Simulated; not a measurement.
# HPt3: one candidate structure, part 3 of 4

Aim: relax HPt3 from this start, A15 type (Pm-3n, No. 223), and see where it ends.

DFT PBE, scalar-relativistic, plane waves, PAW. The steps go on from the part before.

## (4) Full relaxation

input.yaml

```yaml
crystal:
  lattice:
    - [4.9025229848, 0.0, 0.0]
    - [0.0, 4.9025229848, 0.0]
    - [0.0, 0.0, 4.9025229848]
  atoms:
    - { symbol: H, position: [0.0, 0.0, 0.0] }
    - { symbol: H, position: [0.5, 0.5, 0.5] }
    - { symbol: Pt, position: [0.0, 0.5, 0.25] }
    - { symbol: Pt, position: [0.0, 0.5, 0.75] }
    - { symbol: Pt, position: [0.25, 0.0, 0.5] }
    - { symbol: Pt, position: [0.75, 0.0, 0.5] }
    - { symbol: Pt, position: [0.5, 0.75, 0.0] }
    - { symbol: Pt, position: [0.5, 0.25, 0.0] }
basis:
  ecutwfc: 420
kpoints:
  mp_grid: { grid: [8, 8, 8] }
hamiltonian:
  xc: pbe
scf:
  occupations: { method: gaussian, width: 0.1 }
output:
  forces: true
  stress: true
  eigenvalues: true
relax:
  adjacent_minimum: "off"
  f_tol: 0.01
  max_steps: 80
  cell: { stress_tol: 0.05 }
```

Run with:

```console
$ dft run input.yaml --threads 1 --pin off --max-ram 2560MiB --backend cpu --events-out ev --progress --plain --runs-dir out
```

Log:

```text
Warning: RAYON_NUM_THREADS=1 ignored (pool sized by the plan → 1); use --threads N
Engine: dft, aarch64-unknown-linux-gnu
Pseudopotentials: kind: paw
Pseudopotential: H, paw, valence charge 1, recommended cutoff 420 eV (normal), H.paw
Pseudopotential: Pt, paw, valence charge 18, recommended cutoff 420 eV (normal), Pt.paw
Functional definition: PBE
  parameter kappa = 0.804
  parameter beta = 0.06672455060314922
  exchange = pbe_x(kappa = kappa, mu = beta*pi^2/3)
  correlation = pbe_c(beta = beta)
Crystal: 8 atoms, lattice volume = 117.831 Å³
Basis set: ecut = 420 eV, 2325 PW (Γ), exchange–correlation on 72×72×72 points (8 copies of the dense FFT grid, shifted against one another)
Bands: 66, of which v1, the nominal top of the filled ones, is band 55 counted from 1 (54 counted from 0)
Symmetry: 48 space group operations
Space group: Pm-3n (ITA 223), of the structure as read, at distance tolerance 4.9e-5 Å
k-points: 35 of 512
Non-local potential: H, projectors of the file, l = 0: 2, l = 1: 1
Non-local potential: Pt, projectors of the file, l = 0: 3, l = 1: 2, l = 2: 2, l = 3: 1
PAW form: soft (Blöchl's): semilocal exchange-correlation on the pseudo side does not see the compensation charge
PAW one-centre angular grid: H, 110 points (default); XC on 64 Gauss nodes
PAW one-centre angular grid: Pt, 590 points (default); XC on 64 Gauss nodes
Initial density: superposition of atomic densities (neutral atoms: chi_scale 0, normalization atom), corrected by the library's trained network
Initial wavefunctions: pseudopotential atomic-orbital guess
Functional: x = pbe(κ = 0.804, μ = 0.2195149727645171), c = pbe(β = 0.06672455060314922)
SCF iter   1: F=—  HF=-75161.894026 eV  |F-HF|=—  |Δ(HF+E_count)|=         —  Δρ=2.10e-2  dr2=3.22e-1  ethr=1.77e-3  ⟨swp⟩=5.5  Hψ=7641  notcnv=0  defer=32
preconditioner: auto → Kerker (q_TF=auto, 2.697 Å⁻¹)  [metal: Δε(μ)=0.005 eV  Ē_g=6.727 eV  σ=0.100 eV  W_gap=0.03  n_scr=32 (ndim 8)  ℏωp=26.9 eV  f_vac=0.000  D(μ)=8.46/eV (n_scr^D=80)]
SCF iter   2: F=—  HF=-75161.841786 eV  |F-HF|=—  |Δ(HF+E_count)|=   5.22e-2  Δρ=1.09e-2  dr2=1.16e-1  ethr=2.93e-4  ⟨swp⟩=1.0  Hψ=2660  notcnv=0  defer=36
SCF iter   3: F=—  HF=-75161.811007 eV  |F-HF|=—  |Δ(HF+E_count)|=   3.08e-2  Δρ=1.70e-3  dr2=3.61e-3  ethr=1.05e-4  ⟨swp⟩=2.4  Hψ=3105  notcnv=0  defer=36
SCF iter   4: F=—  HF=-75161.810337 eV  |F-HF|=—  |Δ(HF+E_count)|=   6.71e-4  Δρ=4.15e-4  dr2=1.87e-4  ethr=3.28e-6  ⟨swp⟩=2.1  Hψ=3000  notcnv=0  defer=36
SCF iter   5: F=—  HF=-75161.810316 eV  |F-HF|=—  |Δ(HF+E_count)|=   2.04e-5  Δρ=1.38e-4  dr2=1.47e-5  ethr=1.70e-7  ⟨swp⟩=2.3  Hψ=3187  notcnv=0  defer=36
SCF iter   6: F=—  HF=-75161.810298 eV  |F-HF|=—  |Δ(HF+E_count)|=   1.85e-5  Δρ=3.37e-5  dr2=8.20e-7  ethr=1.34e-8  ⟨swp⟩=2.5  Hψ=3174  notcnv=0  defer=41
SCF iter   7: F=-75161.810298 eV  HF=-75161.810298 eV  |F-HF|=3.06e-9  |Δ(HF+E_count)|=   1.35e-7  Δρ=5.55e-6  dr2=1.77e-8  ethr=9.09e-11  ⟨swp⟩=8.8  Hψ=8989  notcnv=0
SCF 1 converged in 7 iterations: F = -75161.810298 eV  dr2 = 1.77e-8
relax step   1: F+E_penalty+E_count = -75161.81029787 eV  Δ(F+E_penalty+E_count) = +0.000e0 eV  max|allowed force component| = 1.113e-17 eV/Å  Δτ_max = 0.0000 Å  P = -0.471 GPa  Ω = 117.831 Å³  (7 SCF iters, dr2 threshold 1.00e-7 eV, accepted)
Crystal: 8 atoms, lattice volume = 117.027 Å³
Basis set: ecut = 420 eV, 2301 PW (Γ), exchange–correlation on 72×72×72 points (8 copies of the dense FFT grid, shifted against one another)
Initial density: handed on by an earlier stage of this run
Initial wavefunctions: those handed on with the density
iter 1 solved again at ethr=8.23e-8 eV; its pass at ethr=3.10e-3 eV (dr2=9.05e-5 eV) is discarded
SCF iter   1: F=—  HF=-75161.810116 eV  |F-HF|=—  |Δ(HF+E_count)|=         —  Δρ=4.29e-4  dr2=1.73e-4  ethr=8.23e-8  ⟨swp⟩=3.0  Hψ=9489  notcnv=0
eigensolver tolerance schedule calibrated: the retry pair's looser diagonalisation under-reported the residual by θ = 0.48 (0.10/decade); ethr = c·dr2/N_el runs at the constant in force after the calibration composes with the one it found (an armed cap, an earlier calibration), c = 9.2e-2
preconditioner: auto → Kerker (q_TF=auto, 2.700 Å⁻¹)  [metal: Δε(μ)=0.012 eV  Ē_g=6.715 eV  σ=0.100 eV  W_gap=0.07  n_scr=32 (ndim 8)  ℏωp=27.0 eV  f_vac=0.000  D(μ)=8.91/eV (n_scr^D=92)]
SCF iter   2: F=—  HF=-75161.810080 eV  |F-HF|=—  |Δ(HF+E_count)|=   3.60e-5  Δρ=2.42e-4  dr2=5.34e-5  ethr=8.23e-8  ⟨swp⟩=2.0  Hψ=3308  notcnv=0
SCF iter   3: F=—  HF=-75161.810073 eV  |F-HF|=—  |Δ(HF+E_count)|=   7.04e-6  Δρ=3.34e-5  dr2=9.23e-7  ethr=4.48e-8  ⟨swp⟩=2.3  Hψ=3135  notcnv=0
iter 4 did not close the SCF: its close was put off for the readings that it lacked (scf_convergence_deferred on its scf_iter line)
SCF iter   4: F=-75161.810073 eV  HF=-75161.810073 eV  |F-HF|=1.33e-8  |Δ(HF+E_count)|=   1.70e-7  Δρ=8.00e-6  dr2=4.45e-8  ethr=7.74e-10  ⟨swp⟩=2.3  Hψ=3869  notcnv=0
iter 5 did not close the SCF: its close was put off for the readings that it lacked (scf_convergence_deferred on its scf_iter line)
SCF iter   5: F=-75161.810073 eV  HF=-75161.810073 eV  |F-HF|=6.69e-10  |Δ(HF+E_count)|=   1.86e-8  Δρ=1.82e-6  dr2=2.55e-9  ethr=3.73e-11  ⟨swp⟩=2.2  Hψ=3254  notcnv=0
SCF iter   6: F=-75161.810073 eV  HF=-75161.810073 eV  |F-HF|=1.46e-11  |Δ(HF+E_count)|=  7.71e-10  Δρ=4.45e-7  dr2=1.61e-10  ethr=2.14e-12  ⟨swp⟩=1.1  Hψ=5766  notcnv=0
SCF 2 converged in 6 iterations: F = -75161.810073 eV  dr2 = 1.61e-10
relax step   2: F+E_penalty+E_count = -75161.81007332 eV  Δ(F+E_penalty+E_count) = +2.245e-4 eV  max|allowed force component| = 1.677e-17 eV/Å  Δτ_max = 0.0000 Å  P = +0.719 GPa  Ω = 117.027 Å³  energy of the carried Pulay correction = +3.754e-4 eV  (6 SCF iters, dr2 threshold 5.55e-7 eV, rejected (line search))
Crystal: 8 atoms, lattice volume = 117.511 Å³
iter 1 solved again at ethr=2.97e-8 eV; its pass at ethr=3.10e-3 eV (dr2=3.26e-5 eV) is discarded
SCF iter   1: F=—  HF=-75161.810943 eV  |F-HF|=—  |Δ(HF+E_count)|=         —  Δρ=2.58e-4  dr2=6.30e-5  ethr=2.97e-8  ⟨swp⟩=3.4  Hψ=9939  notcnv=0
preconditioner: auto → Kerker (q_TF=auto, 2.698 Å⁻¹)  [metal: Δε(μ)=0.008 eV  Ē_g=6.687 eV  σ=0.100 eV  W_gap=0.05  n_scr=32 (ndim 8)  ℏωp=27.0 eV  f_vac=0.000  D(μ)=9.02/eV (n_scr^D=92)]
SCF iter   2: F=—  HF=-75161.810926 eV  |F-HF|=—  |Δ(HF+E_count)|=   1.72e-5  Δρ=1.46e-4  dr2=1.97e-5  ethr=2.97e-8  ⟨swp⟩=1.6  Hψ=2880  notcnv=0
SCF iter   3: F=—  HF=-75161.810921 eV  |F-HF|=—  |Δ(HF+E_count)|=   5.23e-6  Δρ=2.02e-5  dr2=3.26e-7  ethr=1.79e-8  ⟨swp⟩=2.5  Hψ=3183  notcnv=0
SCF iter   4: F=—  HF=-75161.810922 eV  |F-HF|=—  |Δ(HF+E_count)|=   1.47e-6  Δρ=4.76e-6  dr2=1.67e-8  ethr=2.97e-10  ⟨swp⟩=2.2  Hψ=3896  notcnv=0
SCF iter   5: F=—  HF=-75161.810922 eV  |F-HF|=—  |Δ(HF+E_count)|=   6.23e-9  Δρ=1.09e-6  dr2=9.50e-10  ethr=1.52e-11  ⟨swp⟩=2.3  Hψ=3269  notcnv=0
SCF iter   6: F=-75161.810922 eV  HF=-75161.810922 eV  |F-HF|=4.37e-11  |Δ(HF+E_count)|=  2.91e-10  Δρ=2.56e-7  dr2=5.24e-11  ethr=1.00e-12  ⟨swp⟩=4.1  Hψ=7467  notcnv=0
SCF 3 converged in 6 iterations: F = -75161.810922 eV  dr2 = 5.24e-11
relax step   3: F+E_penalty+E_count = -75161.81092214 eV  Δ(F+E_penalty+E_count) = -6.243e-4 eV  max|allowed force component| = 3.874e-17 eV/Å  Δτ_max = 0.0000 Å  P = -0.004 GPa  Ω = 117.511 Å³  energy of the carried Pulay correction = +1.489e-4 eV  (6 SCF iters, accepted)
Initial wavefunctions: pseudopotential atomic-orbital guess (no wavefunctions were taken with the density)
iter 1 solved again at ethr=1.32e-7 eV; its pass at ethr=3.10e-3 eV (dr2=1.45e-4 eV) is discarded
SCF iter   1: F=—  HF=-75161.810770 eV  |F-HF|=—  |Δ(HF+E_count)|=         —  Δρ=8.69e-6  dr2=1.53e-8  ethr=1.32e-7  ⟨swp⟩=3.0  Hψ=12900  notcnv=0
eigensolver tolerance schedule: the retry pair's looser diagonalisation over-reported the residual by 9457.57 of it (diagonalisation noise at 0.67 of the residual, at the tolerance the schedule requests for it); recorded, not acted on — ethr = c·dr2/N_el stays at c = 1.0e-1
preconditioner: auto → Kerker (q_TF=auto, 2.698 Å⁻¹)  [metal: Δε(μ)=0.009 eV  Ē_g=6.686 eV  σ=0.100 eV  W_gap=0.05  n_scr=32 (ndim 8)  ℏωp=27.0 eV  f_vac=0.000  D(μ)=9.01/eV (n_scr^D=92)]
SCF iter   2: F=—  HF=-75161.810754 eV  |F-HF|=—  |Δ(HF+E_count)|=   1.68e-5  Δρ=4.33e-6  dr2=3.65e-9  ethr=1.39e-11  ⟨swp⟩=2.9  Hψ=4668  notcnv=0
SCF iter   3: F=—  HF=-75161.810754 eV  |F-HF|=—  |Δ(HF+E_count)|=   3.00e-9  Δρ=5.92e-7  dr2=1.02e-10  ethr=3.32e-12  ⟨swp⟩=2.0  Hψ=4202  notcnv=0
iter 4 did not close the SCF: its close was put off for the readings that it lacked (scf_convergence_deferred on its scf_iter line)
SCF iter   4: F=-75161.810754 eV  HF=-75161.810754 eV  |F-HF|=1.46e-11  |Δ(HF+E_count)|=  5.82e-11  Δρ=1.75e-7  dr2=1.23e-11  ethr=1.00e-12  ⟨swp⟩=1.0  Hψ=2310  notcnv=0
iter 5 did not close the SCF: its close was put off for the readings that it lacked (scf_convergence_deferred on its scf_iter line)
SCF iter   5: F=-75161.810754 eV  HF=-75161.810754 eV  |F-HF|=0.00e0  |Δ(HF+E_count)|=    0.00e0  Δρ=1.98e-8  dr2=2.97e-13  ethr=1.00e-12  ⟨swp⟩=1.0  Hψ=2310  notcnv=0
iter 6 did not close the SCF: its close was put off for the readings that it lacked (scf_convergence_deferred on its scf_iter line)
SCF iter   6: F=-75161.810754 eV  HF=-75161.810754 eV  |F-HF|=1.46e-11  |Δ(HF+E_count)|=  1.46e-11  Δρ=4.66e-9  dr2=1.98e-14  ethr=1.00e-12  ⟨swp⟩=1.0  Hψ=2310  notcnv=0
iter 7 did not close the SCF: its close was put off for the readings that it lacked (scf_convergence_deferred on its scf_iter line)
SCF iter   7: F=-75161.810754 eV  HF=-75161.810754 eV  |F-HF|=2.91e-11  |Δ(HF+E_count)|=  1.46e-11  Δρ=1.28e-9  dr2=1.28e-15  ethr=1.00e-12  ⟨swp⟩=1.0  Hψ=2310  notcnv=0
SCF iter   8: F=-75161.810754 eV  HF=-75161.810754 eV  |F-HF|=5.82e-11  |Δ(HF+E_count)|=  2.91e-11  Δρ=4.80e-10  dr2=1.81e-16  ethr=1.00e-12  ⟨swp⟩=1.2  Hψ=4827  notcnv=0
SCF 4 converged in 8 iterations: F = -75161.810754 eV  dr2 = 1.81e-16
relax step   4: F+E_penalty+E_count = -75161.81075354 eV  Δ(F+E_penalty+E_count) = +1.686e-4 eV  max|allowed force component| = 3.397e-17 eV/Å  Δτ_max = 0.0000 Å  P = -0.003 GPa  Ω = 117.511 Å³  stress off target by 3.32e-3 GPa  SCF on the basis re-selected at this cell (its energy is not comparable with the rows above)  (8 SCF iters)
basis re-selected at this cell: Δ(F+E_penalty+E_count) = +1.686e-4 eV, ΔP = +0.001 GPa vs the last step (what re-selecting the basis moved, of the pressure what is left beyond the Pulay correction that the steps carried, after the strain that the cell walked since its last selection, with what the two solves' SCF thresholds leave and, on support functions, any second-order correction that the steps lacked; it is no measure of the basis error at this ecutwfc). This SCF's stress stands 3.32e-3 GPa from its target on what of the cell is left free (relax.cell.stress_tol is 5.00e-2 GPa) and its largest allowed force component is 3.40e-17 eV/Å (relax.f_tol is 1.00e-2 eV/Å): within both
SCF converged after 8 iterations
Free energy (F): -75161.810754 eV
Harris-Foulkes:  -75161.810754 eV  (|F-HF|=5.82e-11)
Internal energy: -75161.765721 eV  (E = F + TS)
E sigma→0 (E₀):  -75161.788237 eV
Entropy (-TS):   -0.045032 eV (-5.629 meV/atom)
Fermi energy:    17.297597 eV
--- Per-component energies (eV) ---
  E_band       = -1354.294582
  E_kinetic    = 3843.674446
  E_local      = -11604.658985  (includes V_loc(G=0)·N_el)
  E_nonlocal   = 1208.325272
  E_hartree    = 4380.981707
  E_xc         = -1579.749186
  E_vxc        = -1828.253952  (∫ρ·V_xc dr)
  E_paw        = -56727.433909  (= ΣΔE_a)
  E_vpaw       = -1735.344653  (= ΣTr[D̂ρ^β])
  E_aug_tail   = -0.000124  (compensation charges beyond the density's cutoff)
  E_ewald      = -14682.904942
  E_smearing   = -0.045032  (= −TS)
  E_closure    = 0.000000  (closes the sum)
  Σ components = -75161.810754   (vs F -75161.810754, Δ=0.00e0)
--- Forces (eV/Å), atoms counted from 1 ---
  atom   1  H      0.00000000     0.00000000     0.00000000
  atom   2  H     -0.00000000     0.00000000     0.00000000
  atom   3  Pt     0.00000000     0.00000000     0.00000000
  atom   4  Pt    -0.00000000    -0.00000000    -0.00000000
  atom   5  Pt     0.00000000    -0.00000000    -0.00000000
  atom   6  Pt     0.00000000     0.00000000     0.00000000
  atom   7  Pt    -0.00000000     0.00000000     0.00000000
  atom   8  Pt     0.00000000    -0.00000000    -0.00000000
  max |Σ_I F_I| component: 5.78e-18 eV/Å
--- Stress (GPa, compression-positive) ---
       -0.003322      -0.000000      -0.000000
       -0.000000      -0.003322       0.000000
       -0.000000       0.000000      -0.003322
  P = ⅓ Tr σ = -0.0033 GPa (-0.033 kbar)
--- Band table (eV; the first three rows and the last of 35) ---
  k-point 0: bands = ["-80.8046", "-80.7945", "-80.7945", "-80.7356", "-80.7356", "-80.7356", "-35.6149", "-35.6149", "-35.5603", "-35.0582", "-35.0582", "-35.0582", "-34.9297", "-34.9297", "-34.9297", "-34.9191", "-34.9191", "-34.9191", "-34.8829", "-34.8829", "-34.8829", "-34.7058", "-34.7058", "-34.7058", "8.1165", "10.6649", "10.6649", "11.4482", "11.5700", "11.6873", "11.6873", "11.6873", "13.0469", "13.0469", "13.0469", "13.2240", "14.0427", "14.0427", "14.0427", "14.0950", "14.0950", "14.8427", "14.8427", "14.8427", "16.0699", "16.0699", "16.0699", "16.6898", "16.6898", "17.1649", "17.1649", "17.1649", "17.1806", "17.1806", "17.1806", "17.6753", "18.0988", "18.6464", "18.6464", "20.6349", "20.6349", "20.6349", "24.5269", "24.5269", "26.5671", "26.5671"]
  k-point 1: bands = ["-80.8036", "-80.7948", "-80.7929", "-80.7379", "-80.7356", "-80.7356", "-35.6138", "-35.5988", "-35.5456", "-35.0569", "-35.0569", "-35.0529", "-34.9364", "-34.9364", "-34.9344", "-34.9177", "-34.9116", "-34.9116", "-34.8849", "-34.8849", "-34.8843", "-34.7410", "-34.7059", "-34.7059", "8.2396", "10.6294", "10.7939", "11.2774", "11.5058", "11.7401", "11.7401", "12.0885", "12.8560", "13.1053", "13.1053", "13.2670", "13.8246", "13.8246", "13.9263", "14.0352", "14.2343", "14.7348", "15.0372", "15.0372", "16.0190", "16.0517", "16.0517", "16.5637", "16.6048", "17.1151", "17.1151", "17.1778", "17.1778", "17.2255", "17.2667", "17.7377", "17.9471", "18.3686", "18.6610", "20.5615", "20.5615", "21.1681", "23.6065", "24.3096", "25.6536", "25.6536"]
  k-point 2: bands = ["-80.8017", "-80.7956", "-80.7873", "-80.7447", "-80.7356", "-80.7356", "-35.6107", "-35.5899", "-35.4661", "-35.0540", "-35.0540", "-35.0381", "-34.9483", "-34.9436", "-34.9436", "-34.9138", "-34.9032", "-34.9032", "-34.8890", "-34.8890", "-34.8882", "-34.8404", "-34.7061", "-34.7061", "8.5911", "10.5138", "10.9834", "11.0459", "11.8580", "11.8793", "11.8793", "12.4884", "12.5259", "13.2517", "13.2517", "13.3884", "13.5100", "13.5100", "13.5924", "14.0002", "14.4415", "14.5970", "15.1531", "15.1531", "15.8482", "16.0435", "16.0435", "16.3500", "16.4341", "17.0978", "17.0978", "17.2173", "17.2173", "17.2259", "17.3327", "17.3885", "17.7285", "18.0347", "18.9285", "20.3027", "20.3027", "21.8484", "22.7222", "23.9756", "24.7175", "24.7175"]
  k-point 34: bands = ["-80.7668", "-80.7668", "-80.7668", "-80.7668", "-80.7668", "-80.7668", "-35.1675", "-35.1675", "-35.1675", "-35.1675", "-35.1675", "-35.1675", "-35.0200", "-35.0200", "-34.9415", "-34.9415", "-34.9415", "-34.9415", "-34.9415", "-34.9415", "-34.9108", "-34.9108", "-34.9108", "-34.9108", "11.8122", "11.8122", "12.4500", "12.4500", "12.4500", "12.4500", "12.4500", "12.4500", "13.3988", "13.3988", "13.3988", "13.3988", "13.3988", "13.3988", "14.2485", "14.2485", "14.2485", "14.2485", "14.2485", "14.2485", "14.3782", "14.3782", "14.3782", "14.3782", "16.1878", "16.1878", "16.1878", "16.1878", "16.1878", "16.1878", "17.2939", "17.2939", "17.9247", "17.9247", "17.9247", "17.9247", "17.9247", "17.9247", "23.4117", "23.4117", "29.8999", "29.8999"]
--- Relaxed structure (3 steps of the walk, 2 accepted, 1 SCFs on fresh bases) ---
  F+E_penalty+E_count = -75161.81075354 eV   max|allowed force component| = 3.397e-17 eV/Å   (the final SCF, on the basis selected at the relaxed cell)
  cell:  # Å, volume = 117.5112 Å³
    - [4.898086551450038, 1.2839532962581572e-34, -6.419766481290786e-35]
    - [-1.2839532962581572e-34, 4.898086551450038, 4.012354050806741e-36]
    - [0.0, 4.012354050806741e-36, 4.898086551450038]
  atoms:
    - { symbol: H, position: [9.82111634335257e-36, 3.491099950176108e-36, 4.811451854409379e-37] }
    - { symbol: H, position: [0.5, 0.5, 0.5] }
    - { symbol: Pt, position: [-6.138197714595355e-36, 0.5, 0.25] }
    - { symbol: Pt, position: [-6.138197714595355e-36, 0.5, 0.75] }
    - { symbol: Pt, position: [0.25, -7.35304934560902e-36, 0.5] }
    - { symbol: Pt, position: [0.75, -3.8747373073383175e-36, 0.5] }
    - { symbol: Pt, position: [0.5, 0.75, 4.811451854409385e-37] }
    - { symbol: Pt, position: [0.5, 0.25, 4.8114518544093915e-37] }
```

Wall time 67 s (1 thread of Arm Neoverse V1, shared host); peak memory 0.48 GiB.

The steps of the relaxation:

| step | energy from step 1 (eV/cell) | largest force component (eV/Å) | pressure (GPa) | volume (Å³) |
| --- | --- | --- | --- | --- |
| 1 | 0.0000 | 0.0000 | -0.47 | 117.83 |
| 2 | 0.0002 | 0.0000 | 0.72 | 117.03 |
| 3 | -0.0006 | 0.0000 | 0.00 | 117.51 |
| 4 | -0.0005 | 0.0000 | 0.00 | 117.51 |

Step 1 is the start. Step 4 repeats the geometry before it on a plane-wave basis chosen anew for that cell, so its energy need not be comparable with the rows above. Step 2 was tried and not accepted.

|  | before | after | change |
| --- | --- | --- | --- |
| a (Å) | 4.903 | 4.898 | -0.1 % |
| b (Å) | 4.903 | 4.898 | -0.1 % |
| c (Å) | 4.903 | 4.898 | -0.1 % |
| volume (Å³/atom) | 14.73 | 14.69 | -0.3 % |
| shortest distance (Å) | 2.451 | 2.449 | -0.1 % |
| space group (0.01 Å) | Pm-3n | Pm-3n | same |

Forces and stress were held to the start's 48 operations: a distortion of lower symmetry was not tested.

## (5) Reference for the rattle test

input.yaml: that of step 4 with these lines changed.

```diff
@@ -2,5 +2,5 @@
   lattice:
-    - [4.9025229848, 0.0, 0.0]
-    - [0.0, 4.9025229848, 0.0]
-    - [0.0, 0.0, 4.9025229848]
+    - [4.8980865515, 0.0, 0.0]
+    - [0.0, 4.8980865515, 0.0]
+    - [0.0, 0.0, 4.8980865515]
   atoms:
@@ -17,3 +17,3 @@
 kpoints:
-  mp_grid: { grid: [8, 8, 8] }
+  mp_grid: { grid: [6, 6, 6] }
 hamiltonian:
@@ -26,6 +26 @@
   eigenvalues: true
-relax:
-  adjacent_minimum: "off"
-  f_tol: 0.01
-  max_steps: 80
-  cell: { stress_tol: 0.05 }
```

Run with:

```console
$ dft run input.yaml --threads 1 --pin off --max-ram 2560MiB --backend cpu --events-out ev --progress --plain --runs-dir out
```

Log (excerpt; [...] marks lines left out):

```text
Warning: RAYON_NUM_THREADS=1 ignored (pool sized by the plan → 1); use --threads N
[...]
[... 4 set-up lines as earlier in the session ...]
[...]
Crystal: 8 atoms, lattice volume = 117.511 Å³
[...]
  atom   5  Pt     0.00000000     0.00000000     0.00000000
  atom   6  Pt     0.00000000    -0.00000000     0.00000000
  atom   7  Pt    -0.00000000     0.00000000     0.00000000
  atom   8  Pt     0.00000000    -0.00000000     0.00000000
[...]
--- Stress (GPa, compression-positive) ---
        0.059709       0.000000       0.000000
        0.000000       0.059709       0.000000
        0.000000       0.000000       0.059709
  P = ⅓ Tr σ = 0.0597 GPa (0.597 kbar)
--- Band table (eV; the first three rows and the last of 20) ---
[...]
```

Run time: 8 s. Hardware: 1 thread of Arm Neoverse V1, shared host; peak memory 0.4 GiB.

[end of part 3 of 4]
